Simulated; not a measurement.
**C₃H₉Cl₂Nb: geometry at several levels**

Wanted for C₃H₉Cl₂Nb: geometry at several levels.

Computed with an electronic-structure code (the levels named in each step, unless a step's input says otherwise).

## 1. The structure to begin with

Bond lengths: C1–Nb2 2.254 Å, Nb2–C3 2.292 Å, Nb2–C4 2.292 Å, Nb2–Cl5 2.233 Å, Nb2–Cl6 2.267 Å, C1–H7 1.094 Å, C1–H8 1.101 Å, C1–H9 1.093 Å, C3–H10 1.097 Å, C3–H11 1.095 Å, C3–H12 1.092 Å, C4–H13 1.095 Å, C4–H14 1.092 Å, C4–H15 1.097 Å. Angles (14 of 28 angles, heavy atoms first): C1–Nb2–C3 81.5°, C1–Nb2–C4 81.7°, C1–Nb2–Cl5 94.9°, C1–Nb2–Cl6 153.0°, C3–Nb2–C4 117.6°, C3–Nb2–Cl5 120.5°, C3–Nb2–Cl6 84.6°, C4–Nb2–Cl5 120.5°, C4–Nb2–Cl6 84.5°, Cl5–Nb2–Cl6 112.0°, Nb2–C1–H7 118.8°, Nb2–C1–H8 109.4°, Nb2–C1–H9 109.7°, Nb2–C3–H10 108.5°.

As a file:

```xyz
15

C     0.3539    2.3311   -0.5069
Nb    0.0204    0.1468   -0.0638
C    -1.9695    0.5886   -1.1123
C     1.8880   -0.0620   -1.3762
Cl    0.2099    0.3687    2.1498
Cl   -0.3809   -2.0004   -0.6718
H     0.3403    2.6655   -1.5485
H     1.3288    2.6416   -0.1016
H    -0.3945    2.9323    0.0163
H    -1.8368    0.4310   -2.1896
H    -2.7376   -0.1127   -0.7691
H    -2.3531    1.6015   -0.9700
H     2.4233   -0.9832   -1.1223
H     2.5966    0.7666   -1.3087
H     1.5696   -0.1436   -2.4227
```

## 2. A rough first relaxation, PBE-D4/def2-SVP

The input, input.yaml:

```yaml
crystal:
  periodic: [false, false, false]
  atoms:
    - { symbol: C, position_ang: [0.35388, 2.33106, -0.5069] }
    - { symbol: Nb, position_ang: [0.02044, 0.14679, -0.06381] }
    - { symbol: C, position_ang: [-1.96947, 0.58863, -1.11226] }
    - { symbol: C, position_ang: [1.888, -0.06203, -1.37625] }
    - { symbol: Cl, position_ang: [0.20993, 0.36874, 2.14982] }
    - { symbol: Cl, position_ang: [-0.38094, -2.00036, -0.67178] }
    - { symbol: H, position_ang: [0.34034, 2.66554, -1.54845] }
    - { symbol: H, position_ang: [1.32884, 2.64159, -0.10161] }
    - { symbol: H, position_ang: [-0.3945, 2.93227, 0.01633] }
    - { symbol: H, position_ang: [-1.83678, 0.43099, -2.18958] }
    - { symbol: H, position_ang: [-2.73759, -0.11265, -0.76913] }
    - { symbol: H, position_ang: [-2.35313, 1.60147, -0.96999] }
    - { symbol: H, position_ang: [2.42331, -0.98317, -1.12232] }
    - { symbol: H, position_ang: [2.59662, 0.76657, -1.30872] }
    - { symbol: H, position_ang: [1.56962, -0.14359, -2.4227] }
basis:
  gaussian: { orbitals: def2-SVP }
hamiltonian:
  xc: pbe
  dispersion: d4
relax:
  f_tol: 0.03
  max_steps: 200
```

Launch:

```sh
dft run input.yaml --threads 4 --pin off --max-ram 10240MiB --backend cpu --events-out ev --progress --plain --runs-dir out
```

The log of the run, cut to the lines that bear on the results:

```text
Warning: RAYON_NUM_THREADS=4 ignored (pool sized by the plan → 4); use --threads N
[...]
Functional definition: PBE
[...]
1663 factors; their error is unknown
[...]
mean field -29831.44579954 eV, -1096.2854126529 hartree, gradient 3.6e-5 eV, S^2 0.000000; 0 other end points of the search recorded, 0 dependent functions left out
[...]
reference -29831.44587570 eV, -1096.2854154516 hartree; 37, 37 occupied and 117, 117 virtual orbitals, 1663 factors
relax step   1: F+E_penalty+E_count = -29831.83072921 eV  Δ(F+E_penalty+E_count) = +0.000e0 eV  max|allowed force component| = 2.312e0 eV/Å  Δτ_max = 0.0000 Å  (35 SCF iters, accepted)
[...]
relax step   3: F+E_penalty+E_count = -29832.23472126 eV  Δ(F+E_penalty+E_count) = -1.314e-1 eV  max|allowed force component| = 1.436e-1 eV/Å  Δτ_max = 0.0977 Å  (32 SCF iters, accepted)
[...]
relax step   5: F+E_penalty+E_count = -29832.24237321 eV  Δ(F+E_penalty+E_count) = -2.546e-3 eV  max|allowed force component| = 3.083e-2 eV/Å  Δτ_max = 0.0531 Å  (32 SCF iters, accepted)
[...]
relax step   7: F+E_penalty+E_count = -29832.24537710 eV  Δ(F+E_penalty+E_count) = -8.788e-4 eV  max|allowed force component| = 5.235e-2 eV/Å  Δτ_max = 0.0629 Å  (32 SCF iters, accepted)
[...]
relax step   8: F+E_penalty+E_count = -29832.24550077 eV  Δ(F+E_penalty+E_count) = -1.237e-4 eV  max|allowed force component| = 5.834e-2 eV/Å  Δτ_max = 0.0384 Å  (33 SCF iters, accepted)
[...]
reference -29831.85039550 eV, -1096.3002812802 hartree; 37, 37 occupied and 117, 117 virtual orbitals, 1663 factors
Total energy: -29832.24617703 eV, -1096.3148259832 hartree
Atom 0 at     0.328634     2.245801    -0.722738 Å, force    -0.000258    -0.001304     0.005663 eV/Å
Atom 1 at     0.017453     0.168309    -0.158409 Å, force    -0.001210    -0.006458     0.001372 eV/Å
Atom 2 at    -1.927984     0.637610    -0.987457 Å, force    -0.007811     0.002150    -0.000547 eV/Å
Atom 3 at     1.881504    -0.003761    -1.248265 Å, force     0.008352    -0.001173    -0.001605 eV/Å
Atom 4 at     0.192742     0.279355     2.128554 Å, force     0.000799     0.001472     0.007709 eV/Å
Atom 5 at    -0.402059    -2.000062    -0.945631 Å, force     0.001680     0.002099     0.000611 eV/Å
Atom 6 at     0.291667     2.469727    -1.807282 Å, force    -0.000052     0.000748    -0.005286 eV/Å
Atom 7 at     1.323068     2.552853    -0.331199 Å, force    -0.002823     0.000878     0.000992 eV/Å
Atom 8 at    -0.449701     2.851532    -0.209153 Å, force     0.002448    -0.000163     0.000531 eV/Å
Atom 9 at    -1.876355     0.679229    -2.096083 Å, force     0.000002    -0.001380    -0.005162 eV/Å
Atom 10 at    -2.628586    -0.172121    -0.694226 Å, force     0.001600     0.003194    -0.000204 eV/Å
Atom 11 at    -2.305666     1.608267    -0.607984 Å, force     0.001095    -0.000885     0.000692 eV/Å
Atom 12 at     2.313057    -1.003379    -1.031307 Å, force    -0.001371     0.003094    -0.000162 eV/Å
Atom 13 at     2.601298     0.782914    -0.945194 Å, force    -0.001251    -0.001131     0.000884 eV/Å
Atom 14 at     1.699498     0.075574    -2.340975 Å, force    -0.001200    -0.001141    -0.005487 eV/Å
Dipole moment:     0.041975     0.297623    -0.121012 e Å
```

It took 25 s on 4 threads of Arm Neoverse V2, shared host; peak memory 0.24 GiB.

Relaxation path:

```csv
step,E - E(step 1) (eV),largest force component (eV/Å)
1,0.0000,2.3119
2,-0.2726,2.0496
3,-0.4040,0.1436
4,-0.4091,0.0490
5,-0.4116,0.0308
6,-0.4138,0.0313
7,-0.4146,0.0523
8,-0.4148,0.0583
9,-0.4154,0.0084
```

Step 1 is the start.

Before: Bond lengths: C1–Nb2 2.254 Å, Nb2–C3 2.292 Å, Nb2–C4 2.292 Å, Nb2–Cl5 2.233 Å, Nb2–Cl6 2.267 Å, C1–H7 1.094 Å, C1–H8 1.101 Å, C1–H9 1.093 Å, C3–H10 1.097 Å, C3–H11 1.095 Å, C3–H12 1.092 Å, C4–H13 1.095 Å, C4–H14 1.092 Å, C4–H15 1.097 Å. Angles (14 of 28 angles, heavy atoms first): C1–Nb2–C3 81.5°, C1–Nb2–C4 81.7°, C1–Nb2–Cl5 94.9°, C1–Nb2–Cl6 153.0°, C3–Nb2–C4 117.6°, C3–Nb2–Cl5 120.5°, C3–Nb2–Cl6 84.6°, C4–Nb2–Cl5 120.5°, C4–Nb2–Cl6 84.5°, Cl5–Nb2–Cl6 112.0°, Nb2–C1–H7 118.8°, Nb2–C1–H8 109.4°, Nb2–C1–H9 109.7°, Nb2–C3–H10 108.5°.

After: Bond lengths: C1–Nb2 2.175 Å, Nb2–C3 2.166 Å, Nb2–C4 2.166 Å, Nb2–Cl5 2.296 Å, Nb2–Cl6 2.345 Å, C1–H7 1.108 Å, C1–H8 1.112 Å, C1–H9 1.112 Å, C3–H10 1.111 Å, C3–H11 1.110 Å, C3–H12 1.109 Å, C4–H13 1.110 Å, C4–H14 1.109 Å, C4–H15 1.111 Å. Angles (14 of 28 angles, heavy atoms first): C1–Nb2–C3 79.8°, C1–Nb2–C4 79.8°, C1–Nb2–Cl5 101.6°, C1–Nb2–Cl6 145.3°, C3–Nb2–C4 126.7°, C3–Nb2–Cl5 116.1°, C3–Nb2–Cl6 84.9°, C4–Nb2–Cl5 116.1°, C4–Nb2–Cl6 84.9°, Cl5–Nb2–Cl6 113.1°, Nb2–C1–H7 116.2°, Nb2–C1–H8 107.5°, Nb2–C1–H9 107.5°, Nb2–C3–H10 110.4°.

## 3. Relaxation, r2SCAN-D4/def2-TZVP

The input, input.yaml:

```yaml
crystal:
  periodic: [false, false, false]
  atoms:
    - { symbol: C, position_ang: [0.3286339, 2.24580139, -0.72273837] }
    - { symbol: Nb, position_ang: [0.01745329, 0.16830896, -0.15840904] }
    - { symbol: C, position_ang: [-1.92798404, 0.63761005, -0.98745662] }
    - { symbol: C, position_ang: [1.8815045, -0.00376098, -1.24826545] }
    - { symbol: Cl, position_ang: [0.19274154, 0.27935523, 2.12855409] }
    - { symbol: Cl, position_ang: [-0.40205899, -2.0000619, -0.94563057] }
    - { symbol: H, position_ang: [0.29166739, 2.46972685, -1.80728246] }
    - { symbol: H, position_ang: [1.32306812, 2.55285292, -0.33119929] }
    - { symbol: H, position_ang: [-0.44970136, 2.85153214, -0.20915327] }
    - { symbol: H, position_ang: [-1.8763551, 0.6792294, -2.09608321] }
    - { symbol: H, position_ang: [-2.62858636, -0.17212073, -0.69422628] }
    - { symbol: H, position_ang: [-2.30566554, 1.60826741, -0.60798375] }
    - { symbol: H, position_ang: [2.31305686, -1.00337935, -1.03130656] }
    - { symbol: H, position_ang: [2.60129824, 0.78291416, -0.94519445] }
    - { symbol: H, position_ang: [1.69949756, 0.07557445, -2.34097476] }
basis:
  gaussian: { orbitals: def2-TZVP }
hamiltonian:
  xc: r2scan
  dispersion: d4
relax:
  f_tol: 0.004
  max_steps: 150
```

Launch:

```sh
dft run input.yaml --threads 4 --pin off --max-ram 10240MiB --backend cpu --events-out ev --progress --plain --runs-dir out
```

The log of the run, cut to the lines that bear on the results:

```text
Warning: RAYON_NUM_THREADS=4 ignored (pool sized by the plan → 4); use --threads N
[...]
Functional definition: r2SCAN
[...]
1766 factors; their error is unknown
[...]
mean field -29856.17517156 eV, -1097.1942003126 hartree, gradient 2.4e-5 eV, S^2 0.000000; 0 other end points of the search recorded, 0 dependent functions left out
[...]
reference -29856.17518936 eV, -1097.1942009666 hartree; 37, 37 occupied and 224, 224 virtual orbitals, 1766 factors
relax step   1: F+E_penalty+E_count = -29856.28153346 eV  Δ(F+E_penalty+E_count) = +0.000e0 eV  max|allowed force component| = 5.171e-1 eV/Å  Δτ_max = 0.0000 Å  (37 SCF iters, accepted)
[...]
relax step   6: F+E_penalty+E_count = -29856.32471817 eV  Δ(F+E_penalty+E_count) = -6.787e-5 eV  max|allowed force component| = 6.668e-3 eV/Å  Δτ_max = 0.0089 Å  (38 SCF iters, accepted)
[...]
Atom 5 at    -0.400461    -1.983160    -0.969181 Å, force     0.000815     0.000664    -0.000194 eV/Å
Atom 6 at     0.288924     2.446272    -1.794402 Å, force    -0.000152    -0.000183    -0.000706 eV/Å
Atom 7 at     1.308670     2.547474    -0.341720 Å, force     0.000182    -0.000622    -0.000433 eV/Å
Atom 8 at    -0.440340     2.841268    -0.221932 Å, force     0.000764     0.000064    -0.001166 eV/Å
Atom 9 at    -1.874110     0.669527    -2.075911 Å, force    -0.000413     0.000920     0.000258 eV/Å
Atom 10 at    -2.614415    -0.150894    -0.683926 Å, force     0.000277    -0.000601     0.000630 eV/Å
Atom 11 at    -2.286395     1.604969    -0.617255 Å, force    -0.000428     0.001072    -0.000192 eV/Å
Atom 12 at     2.307708    -0.979250    -1.019896 Å, force    -0.000291    -0.000860     0.000690 eV/Å
Atom 13 at     2.581533     0.785855    -0.952021 Å, force     0.000287     0.001144     0.000363 eV/Å
Atom 14 at     1.696613     0.066652    -2.320386 Å, force     0.001129     0.000793     0.000273 eV/Å
Dipole moment:     0.047695     0.322105    -0.094114 e Å
```

Run time: 74 s. Hardware: 4 threads of Arm Neoverse V2, shared host; peak memory 0.49 GiB.

Relaxation path:

```csv
step,energy from step 1 (eV),largest force component (eV/Å)
1,0.0000,0.5171
2,-0.0388,0.2405
3,-0.0427,0.0286
4,-0.0426,0.0371
5,-0.0431,0.0157
6,-0.0432,0.0067
7,-0.0432,0.0028
```

Step 1 is the start. Step 4 was tried and not accepted.

Before: Bond lengths: C1–Nb2 2.175 Å, Nb2–C3 2.166 Å, Nb2–C4 2.166 Å, Nb2–Cl5 2.296 Å, Nb2–Cl6 2.345 Å, C1–H7 1.108 Å, C1–H8 1.112 Å, C1–H9 1.112 Å, C3–H10 1.111 Å, C3–H11 1.110 Å, C3–H12 1.109 Å, C4–H13 1.110 Å, C4–H14 1.109 Å, C4–H15 1.111 Å. Angles (14 of 28 angles, heavy atoms first): C1–Nb2–C3 79.8°, C1–Nb2–C4 79.8°, C1–Nb2–Cl5 101.6°, C1–Nb2–Cl6 145.3°, C3–Nb2–C4 126.7°, C3–Nb2–Cl5 116.1°, C3–Nb2–Cl6 84.9°, C4–Nb2–Cl5 116.1°, C4–Nb2–Cl6 84.9°, Cl5–Nb2–Cl6 113.1°, Nb2–C1–H7 116.2°, Nb2–C1–H8 107.5°, Nb2–C1–H9 107.5°, Nb2–C3–H10 110.4°.

After: Bond lengths: C1–Nb2 2.171 Å, Nb2–C3 2.160 Å, Nb2–C4 2.161 Å, Nb2–Cl5 2.281 Å, Nb2–Cl6 2.336 Å, C1–H7 1.092 Å, C1–H8 1.095 Å, C1–H9 1.095 Å, C3–H10 1.094 Å, C3–H11 1.094 Å, C3–H12 1.091 Å, C4–H13 1.094 Å, C4–H14 1.091 Å, C4–H15 1.094 Å. Angles (14 of 28 angles, heavy atoms first): C1–Nb2–C3 79.7°, C1–Nb2–C4 79.7°, C1–Nb2–Cl5 101.8°, C1–Nb2–Cl6 144.7°, C3–Nb2–C4 126.9°, C3–Nb2–Cl5 115.9°, C3–Nb2–Cl6 84.9°, C4–Nb2–Cl5 115.9°, C4–Nb2–Cl6 84.9°, Cl5–Nb2–Cl6 113.5°, Nb2–C1–H7 115.3°, Nb2–C1–H8 107.7°, Nb2–C1–H9 107.7°, Nb2–C3–H10 110.1°.

## 4. Relaxation, B3LYP-D4/def2-TZVP

Changes to input.yaml since step 3:

```diff
@@ -21,3 +21,3 @@
 hamiltonian:
-  xc: r2scan
+  xc: { name: B3LYP }
   dispersion: d4
```

Launch:

```sh
dft run input.yaml --threads 4 --pin off --max-ram 10240MiB --backend cpu --events-out ev --progress --plain --runs-dir out
```

The log of the run, cut to the lines that bear on the results:

```text
Warning: RAYON_NUM_THREADS=4 ignored (pool sized by the plan → 4); use --threads N
[...]
Functional definition: B3LYP
[...]
1833 factors; their error is unknown
[...]
mean field -29860.37052621 eV, -1097.3483767521 hartree, gradient 2.7e-5 eV, S^2 0.000000; 0 other end points of the search recorded, 0 dependent functions left out
[...]
reference -29860.37087690 eV, -1097.3483896397 hartree; 37, 37 occupied and 224, 224 virtual orbitals, 1833 factors
relax step   1: F+E_penalty+E_count = -29861.00232041 eV  Δ(F+E_penalty+E_count) = +0.000e0 eV  max|allowed force component| = 6.006e-1 eV/Å  Δτ_max = 0.0000 Å  (35 SCF iters, accepted)
[...]
relax step   7: F+E_penalty+E_count = -29861.05079093 eV  Δ(F+E_penalty+E_count) = -1.665e-5 eV  max|allowed force component| = 5.324e-3 eV/Å  Δτ_max = 0.0080 Å  (39 SCF iters, accepted)
[...]
Atom 5 at    -0.403293    -1.998719    -0.972790 Å, force    -0.000114    -0.001024    -0.000006 eV/Å
Atom 6 at     0.285905     2.435543    -1.800236 Å, force     0.000082     0.000175    -0.000401 eV/Å
Atom 7 at     1.308306     2.554118    -0.353050 Å, force    -0.000221     0.000422    -0.000268 eV/Å
Atom 8 at    -0.438350     2.848157    -0.232172 Å, force     0.000148     0.000293    -0.000374 eV/Å
Atom 9 at    -1.885944     0.685553    -2.072669 Å, force    -0.000239     0.000331    -0.000184 eV/Å
Atom 10 at    -2.622225    -0.150877    -0.689205 Å, force     0.000254    -0.000818     0.000351 eV/Å
Atom 11 at    -2.290831     1.600449    -0.600794 Å, force     0.000015     0.000286     0.000382 eV/Å
Atom 12 at     2.313556    -0.982285    -1.027861 Å, force    -0.000523    -0.000691     0.000370 eV/Å
Atom 13 at     2.586527     0.778778    -0.933723 Å, force     0.000079     0.000249     0.000256 eV/Å
Atom 14 at     1.714256     0.080541    -2.318997 Å, force     0.000356     0.000196    -0.000314 eV/Å
Dipole moment:     0.047813     0.318510    -0.085211 e Å
```

It took 73 s on 4 threads of Arm Neoverse V2, shared host; peak memory 1 GiB.

Step by step:

```
step  E - E(step 1) (eV)  largest force component (eV/Å)
   1              0.0000                          0.6006
   2             -0.0434                          0.2422
   3             -0.0477                          0.0296
   4             -0.0483                          0.0504
   5             -0.0484                          0.0066
   6             -0.0485                          0.0090
   7             -0.0485                          0.0053
   8             -0.0485                          0.0021
```

Step 1 is the start.

Before: Bond lengths: C1–Nb2 2.175 Å, Nb2–C3 2.166 Å, Nb2–C4 2.166 Å, Nb2–Cl5 2.296 Å, Nb2–Cl6 2.345 Å, C1–H7 1.108 Å, C1–H8 1.112 Å, C1–H9 1.112 Å, C3–H10 1.111 Å, C3–H11 1.110 Å, C3–H12 1.109 Å, C4–H13 1.110 Å, C4–H14 1.109 Å, C4–H15 1.111 Å. Angles (14 of 28 angles, heavy atoms first): C1–Nb2–C3 79.8°, C1–Nb2–C4 79.8°, C1–Nb2–Cl5 101.6°, C1–Nb2–Cl6 145.3°, C3–Nb2–C4 126.7°, C3–Nb2–Cl5 116.1°, C3–Nb2–Cl6 84.9°, C4–Nb2–Cl5 116.1°, C4–Nb2–Cl6 84.9°, Cl5–Nb2–Cl6 113.1°, Nb2–C1–H7 116.2°, Nb2–C1–H8 107.5°, Nb2–C1–H9 107.5°, Nb2–C3–H10 110.4°.

After: Bond lengths: C1–Nb2 2.183 Å, Nb2–C3 2.169 Å, Nb2–C4 2.169 Å, Nb2–Cl5 2.289 Å, Nb2–Cl6 2.345 Å, C1–H7 1.090 Å, C1–H8 1.093 Å, C1–H9 1.093 Å, C3–H10 1.092 Å, C3–H11 1.092 Å, C3–H12 1.090 Å, C4–H13 1.092 Å, C4–H14 1.090 Å, C4–H15 1.092 Å. Angles (14 of 28 angles, heavy atoms first): C1–Nb2–C3 79.5°, C1–Nb2–C4 79.5°, C1–Nb2–Cl5 101.7°, C1–Nb2–Cl6 144.6°, C3–Nb2–C4 127.1°, C3–Nb2–Cl5 115.8°, C3–Nb2–Cl6 85.0°, C4–Nb2–Cl5 115.8°, C4–Nb2–Cl6 85.0°, Cl5–Nb2–Cl6 113.7°, Nb2–C1–H7 114.6°, Nb2–C1–H8 108.0°, Nb2–C1–H9 107.9°, Nb2–C3–H10 110.3°.

## 5. The levels compared

```tsv
level	C1–Nb2 (Å)	Nb2–C3 (Å)	Nb2–C4 (Å)	rotational constants (MHz)	dipole (D)	CPU time
r2SCAN-D4/def2-TZVP	2.1712	2.1604	2.1606	1624, 1220.5, 1053.8	1.63	4.8 min
B3LYP-D4/def2-TZVP	2.1826	2.1694	2.1693	1612.3, 1209.5, 1045.6	1.60	4.7 min
```

Constants are for the commonest isotopes at the equilibrium geometry; times are CPU times of the relaxations.

## 6. Results

| quantity | value |
| --- | --- |
| C1–Nb2 at B3LYP-D4/def2-TZVP | 2.183 Å |
| Nb2–C3 at B3LYP-D4/def2-TZVP | 2.169 Å |
| Nb2–C4 at B3LYP-D4/def2-TZVP | 2.169 Å |

**Reading.** The C–Nb distance spreads over 0.011 Å, from r2SCAN-D4/def2-TZVP (shortest) to B3LYP-D4/def2-TZVP. Heavy atoms carry effective core potentials in def2 sets, and spin-orbit coupling is left out.
